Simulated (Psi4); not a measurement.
# C3F6 (hexafluoropropylene) at TPSS/def2-TZVP (density fitting)

What is the vertical ionisation energy of C3F6 (hexafluoropropylene) at TPSS/def2-TZVP (density fitting)? 

The results are computed with Psi4 1.11.

## 1. Starting point

C3F6 has 9 atoms, charge 0, and is taken as a singlet. SMILES: `FC(F)=C(F)C(F)(F)F`. The coordinates come from a PBE0-D4/def2-TZVP relaxation.

Bond lengths: F1–C2 1.301 Å, C2–F3 1.303 Å, C2–C4 1.326 Å, C4–F5 1.331 Å, C4–C6 1.496 Å, C6–F7 1.336 Å, C6–F8 1.336 Å, C6–F9 1.328 Å. Some angles: F1–C2–F3 112.0°, F1–C2–C4 125.6°, F3–C2–C4 122.4°, C2–C4–F5 119.2°, C2–C4–C6 127.4°, F5–C4–C6 113.4°, C4–C6–F7 110.5°, C4–C6–F8 110.5°, C4–C6–F9 111.9°, F7–C6–F8 107.1°.

## 2. Energy and forces at TPSS/def2-TZVP (density fitting)

c3f6.inp

```
memory 2.2 GB

molecule system {
  0 1
  F
  C 1 r2
  F 2 r3 1 a3
  C 2 r4 1 a4 3 d4
  F 4 r5 2 a5 1 d5
  C 4 r6 2 a6 1 d6
  F 6 r7 4 a7 2 d7
  F 6 r8 7 a8 4 d8
  F 6 r9 8 a9 7 d9

  r2 = 1.300652
  r3 = 1.303319
  a3 = 112.02881
  r4 = 1.326397
  a4 = 125.59299
  d4 = 179.99741
  r5 = 1.330952
  a5 = 119.17521
  d5 = -179.98819
  r6 = 1.496042
  a6 = 127.37511
  d6 = -0.00305
  r7 = 1.335866
  a7 = 110.5039
  d7 = -120.70424
  r8 = 1.335847
  a8 = 107.11166
  d8 = 120.41401
  r9 = 1.328308
  a9 = 108.31767
  d9 = -116.63255
  units angstrom
  symmetry c1
}

set {
  basis                def2-TZVP
  puream               true
  e_convergence        1e-09
  d_convergence        1e-08
  scf_type             df
  dft_radial_points    99
  dft_spherical_points 590
}

gradient('tpss')
```

Started as:

```bash
$ psi4 -n 1 c3f6.inp c3f6.out
```

c3f6.out:

```text
Psi4 1.11 release

gradient() will perform analytic gradient computation.

   => Loading Basis Set <=

    Name: DEF2-TZVP
    Role: ORBITAL
    Keyword: BASIS

         ---------------------------------------------------------
                                   SCF
                              RKS Reference
                        1 Threads,   2098 MiB Core
         ---------------------------------------------------------

  ==> Geometry <==

    Molecular point group: c1
    Full point group: C1

    Geometry (in Angstrom), charge = 0, multiplicity = 1:

       Center              X                  Y                   Z               Mass
    ------------   -----------------  -----------------  -----------------  -----------------
         F           -0.000138272991    -1.380439302523    -1.631361095691    18.998403162730
         C           -0.000138272991    -1.380439302523    -0.330709095691    12.000000000000
         F           -0.000138272991    -2.588609986589     0.158130360495    18.998403162730
         C           -0.000089516430    -0.301850433779     0.441285108597    12.000000000000
         F            0.000143294172    -0.450620667632     1.763896385436    18.998403162730
         C            0.000038431384     1.128577891877     0.003088286892    12.000000000000
         F            1.075897688206     1.763022711071     0.476949659938    18.998403162730
         F           -1.073320613081     1.764221551132     0.480942561251    18.998403162730
         F           -0.002324218712     1.242167832141    -1.320351884109    18.998403162730

  Running in c1 symmetry.

  Rotational constants: A =      0.08580  B =      0.04204  C =      0.03307 [cm^-1]
  Rotational constants: A =   2572.32660  B =   1260.19510  C =    991.43802 [MHz]
  Nuclear repulsion =  512.614799859789173

  Charge       = 0
  Multiplicity = 1
  Electrons    = 72
  Nalpha       = 36
  Nbeta        = 36

  ==> Algorithm <==

  SCF Algorithm Type is DF.
  DIIS enabled.
  MOM disabled.
  Fractional occupation disabled.
  Guess Type is SAD.
  Energy threshold   = 1.00e-09
  Density threshold  = 1.00e-08
  Integral threshold = 1.00e-12

  ==> Primary Basis <==

  Basis Set: DEF2-TZVP
    Blend: DEF2-TZVP
    Number of shells: 99
    Number of basis functions: 279
    Number of Cartesian functions: 324
    Spherical Harmonics?: true
    Max angular momentum: 3

  ==> DFT Potential <==

   => LibXC <=

    Version 7.1.2

   => Composite Functional: TPSS <=

    TPSS Meta-GGA XC Functional

    Deriv               =              1
    GGA                 =           TRUE
    Meta                =           TRUE

    Exchange Hybrid     =          FALSE
    MP2 Hybrid          =          FALSE

   => Exchange Functionals <=

    1.0000   XC_MGGA_X_TPSS

   => Correlation Functionals <=

    1.0000   XC_MGGA_C_TPSS

   => LibXC Density Thresholds  <==

    XC_MGGA_C_TPSS:  1.00E-15
    XC_MGGA_X_TPSS:  1.00E-15

   => Molecular Quadrature <=

    Radial Scheme          =       TREUTLER
    Pruning Scheme         =           NONE
    Nuclear Scheme         =       TREUTLER

    Blocking Scheme        =         OCTREE
    BS radius alpha        =              1
    Pruning alpha          =              1
    Radial Points          =             99
    Spherical Points       =            590
    Total Points           =         498616
    Total Blocks           =           3517
    Max Points             =            256
    Max Functions          =            253
    Weights Tolerance      =       1.00E-15

   => Loading Basis Set <=

    Name: (DEF2-TZVP AUX)
    Role: JKFIT
    Keyword: DF_BASIS_SCF

  ==> Integral Setup <==

  DFHelper Memory: AOs need 0.372 GiB; user supplied 0.372 GiB.
  SCF_SUBTYPE=INCORE selected. In-core MEM_DF algorithm will be used.
  Using in-core AOs.

  ==> MemDFJK: Density-Fitted J/K Matrices <==

    J tasked:                   Yes
    K tasked:                    No
    wK tasked:                   No
    Memory [MiB]:               380
    Algorithm:                 Core
    Schwarz Cutoff:           1E-12
    Mask sparsity (%):      11.6417
    Fitting Condition:        1E-10

   => Auxiliary Basis Set <=

  Basis Set: (DEF2-TZVP AUX)
    Blend: DEF2-UNIVERSAL-JKFIT
    Number of shells: 225
    Number of basis functions: 687
    Number of Cartesian functions: 825
    Spherical Harmonics?: true
    Max angular momentum: 4

  Cached 16.7% of DFT collocation blocks in 1.008 [GiB].

  Minimum eigenvalue in the overlap matrix is 9.8925580435E-05.
  Reciprocal condition number of the overlap matrix is 1.3381519236E-05.
    Using symmetric orthogonalization.

  ==> Pre-Iterations <==

  SCF Guess: Superposition of Atomic Densities via on-the-fly atomic UHF (no occupation information).

   -------------------------
    Irrep   Nso     Nmo
   -------------------------
     A        279     279
   -------------------------
    Total     279     279
   -------------------------

  ==> Iterations <==

                           Total Energy        Delta E     RMS |[F,P]|

   @DF-RKS iter SAD:  -713.63083453383354   -7.13631e+02   0.00000e+00
   @DF-RKS iter   1:  -713.51043857578918    1.20396e-01   2.60508e-03 ADIIS/DIIS
   @DF-RKS iter   2:  -713.39962979682650    1.10809e-01   3.05547e-03 ADIIS/DIIS
   @DF-RKS iter   3:  -713.66169122956182   -2.62061e-01   9.97798e-04 ADIIS/DIIS
   @DF-RKS iter   4:  -713.69670877785018   -3.50175e-02   2.42987e-04 ADIIS/DIIS
   @DF-RKS iter   5:  -713.69810130013752   -1.39252e-03   1.20950e-04 ADIIS/DIIS
   @DF-RKS iter   6:  -713.69848707915617   -3.85779e-04   1.42978e-05 DIIS
   @DF-RKS iter   7:  -713.69849097580118   -3.89665e-06   5.17595e-06 DIIS
   @DF-RKS iter   8:  -713.69849162807350   -6.52272e-07   1.52396e-06 DIIS
   @DF-RKS iter   9:  -713.69849166929623   -4.12227e-08   7.41125e-07 DIIS
   @DF-RKS iter  10:  -713.69849168268377   -1.33875e-08   1.17658e-07 DIIS
   @DF-RKS iter  11:  -713.69849168297367   -2.89901e-10   6.70030e-08 DIIS
   @DF-RKS iter  12:  -713.69849168308190   -1.08230e-10   6.26539e-09 DIIS
  Energy and wave function converged.

  ==> Post-Iterations <==

   Electrons on quadrature grid:
      Ntotal   =   71.9999999807 ; deviation = -1.933e-08

    Orbital Energies [Eh]
    ---------------------

    Doubly Occupied:

       1A    -24.486685     2A    -24.484877     3A    -24.463030
       4A    -24.459693     5A    -24.455747     6A    -24.455736
       7A    -10.255996     8A    -10.187275     9A    -10.108850
      10A     -1.261748    11A     -1.256146    12A     -1.200952
      13A     -1.190485    14A     -1.173932    15A     -1.167789
      16A     -0.782736    17A     -0.687466    18A     -0.621198
      19A     -0.585648    20A     -0.575749    21A     -0.560677
      22A     -0.552540    23A     -0.527531    24A     -0.514085
      25A     -0.448074    26A     -0.438252    27A     -0.431429
      28A     -0.429378    29A     -0.427363    30A     -0.421145
      31A     -0.412120    32A     -0.390846    33A     -0.389508
      34A     -0.371968    35A     -0.354940    36A     -0.253702

    Virtual:

      37A     -0.047082    38A     -0.004617    39A      0.039650
      40A      0.097032    41A      0.114892    42A      0.128550
      43A      0.136215    44A      0.171881    45A      0.192527
      46A      0.194624    47A      0.200116    48A      0.212461
      49A      0.235758    50A      0.237535    51A      0.264417
      52A      0.279578    53A      0.307997    54A      0.329078
      55A      0.364645    56A      0.383999    57A      0.444670
      58A      0.445929    59A      0.450440    60A      0.475694
      61A      0.490149    62A      0.504790    63A      0.514757
      64A      0.549295    65A      0.563963    66A      0.569933
      67A      0.603211    68A      0.630729    69A      0.674772
      70A      0.685375    71A      0.691100    72A      0.706123
      73A      0.723198    74A      0.736048    75A      0.749130
      76A      0.749432    77A      0.820280    78A      0.841476
      79A      0.854239    80A      0.864793    81A      0.870539
      82A      0.877811    83A      0.896843    84A      0.902534
      85A      0.929064    86A      0.929140    87A      1.001086
      88A      1.045883    89A      1.070825    90A      1.109843
      91A      1.115325    92A      1.162344    93A      1.195539
      94A      1.222590    95A      1.293218    96A      1.324031
      97A      1.360439    98A      1.487236    99A      1.524513
     100A      1.572304   101A      1.630243   102A      1.677591
     103A      1.706435   104A      1.721486   105A      1.785826
     106A      1.810019   107A      1.815209   108A      1.830632
     109A      1.880066   110A      1.884400   111A      1.900128
     112A      1.937413   113A      2.028283   114A      2.036086
     115A      2.048710   116A      2.078936   117A      2.090772
     118A      2.116382   119A      2.123527   120A      2.169168
     121A      2.245918   122A      2.254634   123A      2.265438
     124A      2.309212   125A      2.339254   126A      2.352753
     127A      2.356450   128A      2.400808   129A      2.428448
     130A      2.461954   131A      2.476070   132A      2.488525
     133A      2.558105   134A      2.589075   135A      2.617329
     136A      2.626021   137A      2.675019   138A      2.719269
     139A      2.758106   140A      2.782206   141A      2.792808
     142A      2.855379   143A      2.887813   144A      2.903475
     145A      2.912549   146A      2.937016   147A      2.952786
     148A      2.975483   149A      2.979485   150A      3.034709
     151A      3.065000   152A      3.092737   153A      3.093395
     154A      3.127116   155A      3.147280   156A      3.157980
     157A      3.170557   158A      3.176509   159A      3.223305
     160A      3.251978   161A      3.253466   162A      3.304836
     163A      3.345429   164A      3.351709   165A      3.448690
     166A      3.488280   167A      3.517616   168A      3.633596
     169A      3.661207   170A      3.679722   171A      3.716400
     172A      3.730453   173A      3.734878   174A      3.760468
     175A      3.801262   176A      3.837917   177A      3.843168
     178A      3.864961   179A      3.875397   180A      3.897005
     181A      3.915003   182A      3.982670   183A      3.989785
     184A      4.006561   185A      4.128379   186A      4.170210
     187A      4.263343   188A      4.370710   189A      4.386039
     190A      4.501707   191A      4.708282   192A      4.745261
     193A      4.894324   194A      4.972891   195A      5.191522
     196A      5.251949   197A      5.345467   198A      5.489081
     199A      6.767496   200A      6.786304   201A      6.794690
     202A      6.799875   203A      6.805887   204A      6.807721
     205A      6.808718   206A      6.816366   207A      6.817651
     208A      6.820521   209A      6.821994   210A      6.826601
     211A      6.828521   212A      6.830221   213A      6.837592
     214A      6.847787   215A      6.898477   216A      6.917610
     217A      6.924230   218A      6.940502   219A      6.955167
     220A      6.966038   221A      7.011240   222A      7.013189
     223A      7.025763   224A      7.040615   225A      7.091507
     226A      7.115022   227A      7.118168   228A      7.200300
     229A      7.204062   230A      7.275965   231A      7.319396
     232A      7.337544   233A      7.361252   234A      7.382319
     235A      7.474884   236A      7.494621   237A      7.563886
     238A      7.570998   239A      7.586363   240A      7.993693
     241A      8.166242   242A      8.193923   243A      8.221429
     244A      8.226312   245A      8.236217   246A      8.288161
     247A      8.302730   248A      8.311311   249A      8.378741
     250A      8.390235   251A      8.441029   252A      8.472635
     253A      8.605208   254A      8.645697   255A      8.671327
     256A      8.698311   257A      8.711979   258A      8.756807
     259A      8.788829   260A      8.805327   261A      8.841001
     262A      8.853322   263A      8.869677   264A      8.887796
     265A      8.912852   266A      8.923787   267A      8.967320
     268A      9.018158   269A      9.047777   270A      9.089301
     271A     22.461220   272A     22.798408   273A     23.177518
     274A     56.897915   275A     57.015274   276A     57.062736
     277A     57.114509   278A     57.157001   279A     57.264009

    Final Occupation by Irrep:
              A
    DOCC [    36 ]
    NA   [    36 ]
    NB   [    36 ]

  @DF-RKS Final Energy:  -713.69849168308190

   => Energetics <=

    Nuclear Repulsion Energy =            512.6147998597891728
    One-Electron Energy =               -2008.9144231248922097
    Two-Electron Energy =                 861.8106280880502936
    DFT Exchange-Correlation Energy =     -79.2094965060291116
    Empirical Dispersion Energy =           0.0000000000000000
    VV10 Nonlocal Energy =                  0.0000000000000000
    Total Energy =                       -713.6984916830818975

Computation Completed

Properties will be evaluated at   0.000000,   0.000000,   0.000000 [a0]

Properties computed using the SCF density matrix

 Multipole Moments:

 ------------------------------------------------------------------------------------
     Multipole            Electronic (a.u.)      Nuclear  (a.u.)        Total (a.u.)
 ------------------------------------------------------------------------------------

 L = 1.  Multiply by 2.5417464519 to convert [e a0] to [Debye]
 Dipole X            :         -0.0000192           -0.0001128           -0.0001320
 Dipole Y            :         -0.0560570           -0.3299307           -0.3859877
 Dipole Z            :         -0.2443622            0.0677272           -0.1766350
 Magnitude           :                                                    0.4244838

 ------------------------------------------------------------------------------------

	total time  =        164 seconds =       2.73 minutes

         ------------------------------------------------------------
                                   SCF GRAD
         ------------------------------------------------------------

  ==> Geometry <==

    Molecular point group: c1
    Full point group: C1

    Geometry (in Angstrom), charge = 0, multiplicity = 1:

       Center              X                  Y                   Z               Mass
    ------------   -----------------  -----------------  -----------------  -----------------
         F           -0.000138272991    -1.380439302523    -1.631361095691    18.998403162730
         C           -0.000138272991    -1.380439302523    -0.330709095691    12.000000000000
         F           -0.000138272991    -2.588609986589     0.158130360495    18.998403162730
         C           -0.000089516430    -0.301850433779     0.441285108597    12.000000000000
         F            0.000143294172    -0.450620667632     1.763896385436    18.998403162730
         C            0.000038431384     1.128577891877     0.003088286892    12.000000000000
         F            1.075897688206     1.763022711071     0.476949659938    18.998403162730
         F           -1.073320613081     1.764221551132     0.480942561251    18.998403162730
         F           -0.002324218712     1.242167832141    -1.320351884109    18.998403162730

  Nuclear repulsion =  512.614799859789059

  ==> Basis Set <==

  Basis Set: DEF2-TZVP
    Blend: DEF2-TZVP
    Number of shells: 99
    Number of basis functions: 279
    Number of Cartesian functions: 324
    Spherical Harmonics?: true
    Max angular momentum: 3

  ==> DFJKGrad: Density-Fitted SCF Gradients <==

    Gradient:                    1
    J tasked:                  Yes
    K tasked:                   No
    wK tasked:                  No
    Integrals threads:           1
    Memory [MiB]:             1573
    Schwarz Cutoff:          1E-12
    Fitting Condition:       1E-10

   => Auxiliary Basis Set <=

  Basis Set: (DEF2-TZVP AUX)
    Blend: DEF2-UNIVERSAL-JKFIT
    Number of shells: 225
    Number of basis functions: 687
    Number of Cartesian functions: 825
    Spherical Harmonics?: true
    Max angular momentum: 4

  ==> DFT Potential <==

   => LibXC <=

    Version 7.1.2

   => Composite Functional: TPSS <=

    TPSS Meta-GGA XC Functional

    Deriv               =              1
    GGA                 =           TRUE
    Meta                =           TRUE

    Exchange Hybrid     =          FALSE
    MP2 Hybrid          =          FALSE

   => Exchange Functionals <=

    1.0000   XC_MGGA_X_TPSS

   => Correlation Functionals <=

    1.0000   XC_MGGA_C_TPSS

   => LibXC Density Thresholds  <==

    XC_MGGA_C_TPSS:  1.00E-15
    XC_MGGA_X_TPSS:  1.00E-15

   => Molecular Quadrature <=

    Radial Scheme          =       TREUTLER
    Pruning Scheme         =           NONE
    Nuclear Scheme         =       TREUTLER

    Blocking Scheme        =         OCTREE
    BS radius alpha        =              1
    Pruning alpha          =              1
    Radial Points          =             99
    Spherical Points       =            590
    Total Points           =         498616
    Total Blocks           =           3517
    Max Points             =            256
    Max Functions          =            253
    Weights Tolerance      =       1.00E-15

  -Total Gradient:
     Atom            X                  Y                   Z
    ------   -----------------  -----------------  -----------------
       1        0.000003246576     0.000329799105     0.018697415906
       2        0.000000213829    -0.005883122103    -0.004136192610
       3       -0.000000644499     0.017632129342    -0.007026625395
       4        0.000003841487    -0.006884996208     0.007808734427
       5       -0.000004543689     0.002043780511    -0.016745184134
       6        0.000009801550     0.014172751534    -0.003908433222
       7       -0.015378980442    -0.009614411423    -0.006744399470
       8        0.015337633383    -0.009626263781    -0.006799301265
       9        0.000029088494    -0.002128453741     0.018858128958

	total time  =         20 seconds =       0.33 minutes

    Psi4 run time: 0:03:04.01
```

Run time: 3.1 min. Hardware: 1 thread of AMD EPYC 7R43 (Zen 3), shared host; peak memory 1.7 GiB.

[end of part 1 of 2]
